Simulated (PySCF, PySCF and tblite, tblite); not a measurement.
# PhCHF2 (C₇H₆F₂): conformers and averaged spectra, part 3 of 3

PySCF and tblite. Atoms count from 0. Earlier steps stand in the parts before.

## 12. Shieldings, conformer 1: WP04/pcSseg-1

What the job is given:

```
{"job": {"xc": "WP04", "basis": "pcSseg-1", "kind": "nmr", "pop": false}, "charge": 0, "multiplicity": 1}
F      2.758353    -0.417807     0.957352
C      2.185261     0.187886    -0.108896
F      2.657317    -0.439489    -1.211713
C      0.691645     0.079924    -0.037676
C      0.091289    -1.182925    -0.037955
C     -1.293265    -1.292348     0.031169
C     -2.084329    -0.143531     0.101346
C     -1.487911     1.114980     0.102887
C     -0.099296     1.225229     0.033420
H      2.526964     1.237346    -0.134259
H      0.716358    -2.076930    -0.093715
H     -1.762328    -2.278968     0.030167
H     -3.172010    -0.232483     0.154456
H     -2.104458     2.015006     0.157366
H      0.371995     2.212105     0.034138
```

Output:

```text
coarse grid: 13496 points
cycle   1  E = -479.7170349146  dE =  1.318e+00  |g| = 1.104e+00  |ddm| = 3.896e+00
cycle   2  E = -479.4654396765  dE =  2.516e-01  |g| = 1.689e+00  |ddm| = 1.947e+00
cycle   3  E = -479.9116870205  dE = -4.462e-01  |g| = 1.661e-01  |ddm| = 1.193e+00
cycle   4  E = -479.9167533274  dE = -5.066e-03  |g| = 8.292e-02  |ddm| = 2.312e-01
cycle   5  E = -479.9184034931  dE = -1.650e-03  |g| = 3.225e-02  |ddm| = 1.033e-01
cycle   6  E = -479.9186798379  dE = -2.763e-04  |g| = 6.633e-03  |ddm| = 3.306e-02
cycle   7  E = -479.9186901651  dE = -1.033e-05  |g| = 1.985e-03  |ddm| = 7.311e-03
cycle   8  E = -479.9186910176  dE = -8.525e-07  |g| = 4.125e-04  |ddm| = 1.752e-03
final grid: 133896 points
cycle   9  E = -480.0135270351  dE = -6.886e-05  |g| = 9.785e-03  |ddm| = 5.996e-02
cycle  10  E = -480.0135108415  dE =  1.619e-05  |g| = 1.388e-02  |ddm| = 2.104e-02
cycle  11  E = -480.0135477109  dE = -3.687e-05  |g| = 1.363e-03  |ddm| = 1.164e-02
cycle  12  E = -480.0135480414  dE = -3.305e-07  |g| = 4.398e-04  |ddm| = 1.468e-03
cycle  13  E = -480.0135480793  dE = -3.793e-08  |g| = 2.235e-04  |ddm| = 5.690e-04
cycle  14  E = -480.0135480930  dE = -1.363e-08  |g| = 4.322e-05  |ddm| = 2.515e-04
cycle  15  E = -480.0135480934  dE = -4.203e-10  |g| = 1.456e-05  |ddm| = 4.644e-05
converged SCF energy = -480.0135480934

GIAO shielding tensors (ppm)
atom      isotropic    diamagn.    paramagn.     s11        s22        s33       span
  0 F      289.193     475.252    -186.059    194.906    325.623    347.050    152.143
  1 C       50.391     239.863    -189.473     38.363     54.397     58.412     20.049
  2 F      291.748     475.239    -183.491    196.665    331.215    347.364    150.699
  3 C       31.513     263.478    -231.965    -63.392      5.623    152.307    215.700
  4 C       38.839     251.234    -212.395    -68.845     17.852    167.509    236.354
  5 C       37.958     254.879    -216.921    -72.807     23.252    163.429    236.236
  6 C       36.174     254.042    -217.869    -75.278     21.148    162.652    237.930
  7 C       39.590     254.279    -214.689    -69.751     25.494    163.027    232.778
  8 C       40.536     252.961    -212.425    -64.753     29.330    157.032    221.785
  9 H       25.311      28.389      -3.078     22.811     24.428     28.694      5.882
 10 H       23.840      31.619      -7.779     19.988     22.521     29.010      9.021
 11 H       24.232      30.194      -5.963     20.890     24.433     27.373      6.483
 12 H       24.277      29.613      -5.337     21.101     24.558     27.172      6.071
 13 H       24.363      30.147      -5.785     21.035     24.761     27.294      6.259
 14 H       24.532      32.824      -8.292     21.177     23.961     28.458      7.281
```

Run time: 22 s. Hardware: 1 thread of Arm Neoverse V2, shared host; peak memory 1.4 GiB.

Key values: HOMO -8.75 eV, LUMO -2.93 eV; dipole 2.55 D.

## 13. Single-point energy, conformer 1: M06-2X/6-311G**

The job, as its differences from that of step 12:

```diff
@@ -1,2 +1,2 @@
-{"job": {"xc": "WP04", "basis": "pcSseg-1", "kind": "nmr", "pop": false}, "charge": 0, "multiplicity": 1}
+{"job": {"xc": "M06-2X", "basis": "6-311G**", "kind": "sp"}, "charge": 0, "multiplicity": 1}
 F      2.758353    -0.417807     0.957352
```

Output:

```text
coarse grid: 61696 points
cycle   1  E = -469.8815641237  dE =  1.880e+00  |g| = 7.234e-01  |ddm| = 3.612e+00
cycle   2  E = -469.8734106533  dE =  8.153e-03  |g| = 8.310e-01  |ddm| = 9.971e-01
cycle   3  E = -469.9803489338  dE = -1.069e-01  |g| = 5.825e-02  |ddm| = 5.192e-01
cycle   4  E = -469.9806794930  dE = -3.306e-04  |g| = 4.397e-02  |ddm| = 7.954e-02
cycle   5  E = -469.9811533250  dE = -4.738e-04  |g| = 9.110e-03  |ddm| = 3.961e-02
cycle   6  E = -469.9811724629  dE = -1.914e-05  |g| = 2.955e-03  |ddm| = 9.275e-03
cycle   7  E = -469.9811746057  dE = -2.143e-06  |g| = 4.614e-04  |ddm| = 2.530e-03
final grid: 133896 points
cycle   8  E = -469.9826020707  dE = -8.075e-06  |g| = 1.279e-03  |ddm| = 9.958e-03
cycle   9  E = -469.9826022446  dE = -1.739e-07  |g| = 1.085e-03  |ddm| = 1.942e-03
cycle  10  E = -469.9826024631  dE = -2.185e-07  |g| = 2.528e-04  |ddm| = 9.446e-04
cycle  11  E = -469.9826024765  dE = -1.340e-08  |g| = 1.229e-04  |ddm| = 3.013e-04
cycle  12  E = -469.9826024802  dE = -3.652e-09  |g| = 3.105e-05  |ddm| = 1.059e-04
cycle  13  E = -469.9826024804  dE = -1.982e-10  |g| = 8.513e-06  |ddm| = 3.086e-05
converged SCF energy = -469.9826024804
```

Run time: 22 s. Hardware: 1 thread of Arm Neoverse V2, shared host; peak memory 0.89 GiB.

Key values: HOMO -8.72 eV, LUMO 0.09 eV; dipole 2.42 D.

## 14. Shieldings, conformer 2: WP04/pcSseg-1

What the job is given:

```
{"job": {"xc": "WP04", "basis": "pcSseg-1", "kind": "nmr", "pop": false}, "charge": 0, "multiplicity": 1}
F     -2.720879     1.093239    -0.450752
C     -2.192765     0.013057     0.167428
F     -2.727089    -1.093787    -0.396089
C     -0.693945     0.004861     0.041433
C      0.007904     1.208363    -0.049017
C      1.398811     1.199108    -0.124332
C      2.092418    -0.010183    -0.110114
C      1.391439    -1.212170    -0.023148
C      0.000597    -1.206376     0.052465
H     -2.524608     0.040225     1.221868
H     -0.540620     2.151937    -0.070988
H      1.944154     2.142584    -0.199469
H      3.183169    -0.016055    -0.170500
H      1.931059    -2.161891    -0.019435
H     -0.554059    -2.144925     0.108737
```

Output:

```text
coarse grid: 13496 points
cycle   1  E = -479.7163156879  dE =  1.322e+00  |g| = 1.102e+00  |ddm| = 3.915e+00
cycle   2  E = -479.4575535648  dE =  2.588e-01  |g| = 1.697e+00  |ddm| = 2.053e+00
cycle   3  E = -479.9097282408  dE = -4.522e-01  |g| = 1.752e-01  |ddm| = 1.305e+00
cycle   4  E = -479.9154861421  dE = -5.758e-03  |g| = 8.729e-02  |ddm| = 2.457e-01
cycle   5  E = -479.9173516275  dE = -1.865e-03  |g| = 3.227e-02  |ddm| = 1.059e-01
cycle   6  E = -479.9176259433  dE = -2.743e-04  |g| = 6.634e-03  |ddm| = 3.348e-02
cycle   7  E = -479.9176362122  dE = -1.027e-05  |g| = 1.971e-03  |ddm| = 7.327e-03
cycle   8  E = -479.9176370512  dE = -8.390e-07  |g| = 3.584e-04  |ddm| = 1.637e-03
final grid: 133896 points
cycle   9  E = -480.0127158558  dE = -7.333e-05  |g| = 8.268e-03  |ddm| = 5.731e-02
cycle  10  E = -480.0127063631  dE =  9.493e-06  |g| = 1.113e-02  |ddm| = 1.861e-02
cycle  11  E = -480.0127317458  dE = -2.538e-05  |g| = 1.311e-03  |ddm| = 1.031e-02
cycle  12  E = -480.0127320143  dE = -2.685e-07  |g| = 3.578e-04  |ddm| = 1.293e-03
cycle  13  E = -480.0127320338  dE = -1.946e-08  |g| = 2.067e-04  |ddm| = 4.747e-04
cycle  14  E = -480.0127320455  dE = -1.176e-08  |g| = 4.242e-05  |ddm| = 2.319e-04
cycle  15  E = -480.0127320460  dE = -4.244e-10  |g| = 1.397e-05  |ddm| = 4.645e-05
converged SCF energy = -480.0127320460

GIAO shielding tensors (ppm)
atom      isotropic    diamagn.    paramagn.     s11        s22        s33       span
  0 F      313.669     474.810    -161.142    215.157    356.331    369.518    154.361
  1 C       51.516     239.452    -187.936     27.829     52.031     74.689     46.860
  2 F      312.594     474.831    -162.237    213.101    356.025    368.657    155.556
  3 C       31.341     264.757    -233.417    -63.749     13.443    144.327    208.076
  4 C       41.400     251.421    -210.021    -64.954     22.800    166.354    231.308
  5 C       38.912     254.746    -215.833    -71.541     24.838    163.439    234.980
  6 C       37.219     254.044    -216.825    -73.982     22.558    163.081    237.063
  7 C       38.919     254.740    -215.822    -71.552     24.847    163.462    235.014
  8 C       41.324     251.497    -210.173    -65.092     22.831    166.232    231.325
  9 H       24.980      27.146      -2.166     22.563     24.722     27.655      5.091
 10 H       24.183      32.202      -8.019     20.037     23.181     29.329      9.292
 11 H       24.323      30.216      -5.893     20.956     24.635     27.377      6.421
 12 H       24.327      29.682      -5.355     21.131     24.648     27.202      6.071
 13 H       24.323      30.217      -5.894     20.960     24.634     27.375      6.415
 14 H       24.193      32.195      -8.002     20.072     23.187     29.321      9.249
```

Run time: 23 s. Hardware: 1 thread of Arm Neoverse V2, shared host; peak memory 1.1 GiB.

Key values: HOMO -8.72 eV, LUMO -2.82 eV; dipole 2.48 D.

## 15. Single-point energy, conformer 2: M06-2X/6-311G**

The job, as its differences from that of step 14:

```diff
@@ -1,2 +1,2 @@
-{"job": {"xc": "WP04", "basis": "pcSseg-1", "kind": "nmr", "pop": false}, "charge": 0, "multiplicity": 1}
+{"job": {"xc": "M06-2X", "basis": "6-311G**", "kind": "sp"}, "charge": 0, "multiplicity": 1}
 F     -2.720879     1.093239    -0.450752
```

Output:

```text
coarse grid: 61696 points
cycle   1  E = -469.8820624234  dE =  1.885e+00  |g| = 7.232e-01  |ddm| = 3.619e+00
cycle   2  E = -469.8718812095  dE =  1.018e-02  |g| = 8.360e-01  |ddm| = 1.041e+00
cycle   3  E = -469.9812734942  dE = -1.094e-01  |g| = 6.083e-02  |ddm| = 5.561e-01
cycle   4  E = -469.9816390418  dE = -3.655e-04  |g| = 4.570e-02  |ddm| = 8.095e-02
cycle   5  E = -469.9821513670  dE = -5.123e-04  |g| = 9.152e-03  |ddm| = 4.056e-02
cycle   6  E = -469.9821704366  dE = -1.907e-05  |g| = 2.917e-03  |ddm| = 9.562e-03
cycle   7  E = -469.9821725273  dE = -2.091e-06  |g| = 4.484e-04  |ddm| = 2.522e-03
final grid: 133896 points
cycle   8  E = -469.9836136519  dE = -8.156e-06  |g| = 1.396e-03  |ddm| = 1.051e-02
cycle   9  E = -469.9836138602  dE = -2.083e-07  |g| = 1.155e-03  |ddm| = 1.813e-03
cycle  10  E = -469.9836140740  dE = -2.139e-07  |g| = 2.227e-04  |ddm| = 9.865e-04
cycle  11  E = -469.9836140839  dE = -9.930e-09  |g| = 1.145e-04  |ddm| = 2.645e-04
cycle  12  E = -469.9836140871  dE = -3.188e-09  |g| = 3.025e-05  |ddm| = 1.015e-04
cycle  13  E = -469.9836140873  dE = -1.984e-10  |g| = 8.427e-06  |ddm| = 3.166e-05
converged SCF energy = -469.9836140873
```

It took 22 s on 1 thread of Arm Neoverse V2, shared host; peak memory 0.87 GiB.

Key values: HOMO -8.68 eV, LUMO 0.19 eV; dipole 2.30 D.

## 16. The ensemble: properties at WP04/pcSseg-1

What the job is given:

```
{"job": {"study": "conf", "smiles": "FC(F)c1ccccc1", "search": {"seed": 8018, "n_embed": 90, "ff_keep": 14, "window": 3.0, "nmax": 8, "temps": [200, 250, 298.15, 350, 400], "t_ref": 298.15, "order": 0.001, "geom": true}, "level": {"nmr": {"xc": "WP04", "basis": "pcSseg-1"}, "sp": {"xc": "M06-2X", "basis": "6-311G**"}, "change": "WP04/pcSseg-1; energies M06-2X/6-311G**", "top": 4}, "kind": "conf"}, "charge": 0, "multiplicity": 1}
F     -2.720879     1.093239    -0.450752
C     -2.192765     0.013057     0.167428
F     -2.727089    -1.093787    -0.396089
C     -0.693945     0.004861     0.041433
C      0.007904     1.208363    -0.049017
C      1.398811     1.199108    -0.124332
C      2.092418    -0.010183    -0.110114
C      1.391439    -1.212170    -0.023148
C      0.000597    -1.206376     0.052465
H     -2.524608     0.040225     1.221868
H     -0.540620     2.151937    -0.070988
H      1.944154     2.142584    -0.199469
H      3.183169    -0.016055    -0.170500
H      1.931059    -2.161891    -0.019435
H     -0.554059    -2.144925     0.108737
```

Output:

```text
conformer  sym    E(xTB)   E(DFT)   G(298.15 K)  weight  dipole/D
    1     Cs      0.000    0.635    0.813   0.2024    2.422
    2     Cs      0.348    0.000    0.000   0.7976    2.299

mean shielding (ppm) by class
class atoms           200 K      250 K   298.15 K      350 K      400 K
  0 F  0,2           310.16    309.243    308.546    307.955    307.503
  1 C  1             51.368     51.323     51.288     51.259     51.236
  2 C  3             31.363      31.37     31.376      31.38     31.383
  3 C  4,8           41.142     41.075     41.023     40.979     40.946
  4 C  5,7           38.897     38.891     38.887     38.883      38.88
  5 C  6             37.082      37.04     37.008      36.98     36.959
  6 H  9             25.024     25.037     25.047     25.056     25.062
  7 H  10,14         24.188     24.188     24.188     24.188     24.187
  8 H  11,13          24.32     24.319     24.318     24.317     24.317
  9 H  12             24.32     24.318     24.317     24.316     24.315
```

Run time: 89 s. Hardware: 1 thread of Arm Neoverse V2, shared host. This counts the runs that the step sums up.

Against the first level, at 298 K (shifts, ppm; largest changes first):

```
   atoms  PBE0/pcSseg-1 in chloroform  WP04/pcSseg-1  change
  F0, F2                       -122.1         -131.6    -9.4
      C6                        138.0          135.4    -2.6
  C5, C7                        135.5          133.6    -1.9
  C4, C8                        133.1          131.4    -1.7
      C1                        119.6          121.2    +1.6
      C3                        141.8          141.1    -0.8
     H12                         7.80           7.25   -0.55
H11, H13                         7.79           7.25   -0.54
H10, H14                         7.85           7.38   -0.47
      H9                         6.64           6.52   -0.12
```

Weights: from B3LYP/def2-SVPD in chloroform energies 1: 75 %, 2: 25 %; from M06-2X/6-311G** energies 1: 20 %, 2: 80 % (with a dispersion term where the level has one and the same thermal terms, so they don't follow from the SCF energies alone).

## 17. What came out

The summary covers parts 1 to 3.

| quantity | value |
| --- | --- |
| conformers | 2; the first in weight is no. 1 (Cs), 75 % at 298 K |
| root-mean-square dipole | 2.88 D |
| averaged 13C shifts (PBE0/pcSseg-1 in chloroform) | 141.8, 138.0, 135.5, 133.1, 119.6 ppm |
| averaged 1H shifts (PBE0/pcSseg-1 in chloroform) | 7.85, 7.80, 7.79, 6.64 ppm |
| averaged 19F shifts (PBE0/pcSseg-1 in chloroform) | -122.1 ppm |

What this shows: Conformer 1 leads with 75 % at 298 K, and its share goes from 86 % at 200 K to 68 % at 400 K. Among conformers over 5 %, H9 differs by 0.25 ppm, while the average moves by 0.05 ppm from 200 to 400 K. Against 1 measured 19F shift the average misses by 10.9 ppm, the leading conformer alone by 4.7 ppm. Vibration is missing from the shifts, so part of that gap is not the functional's. Between PBE0/pcSseg-1 in chloroform and WP04/pcSseg-1, F0 changes most, by 9.4 ppm; the energies behind the two averages rank different conformers first.
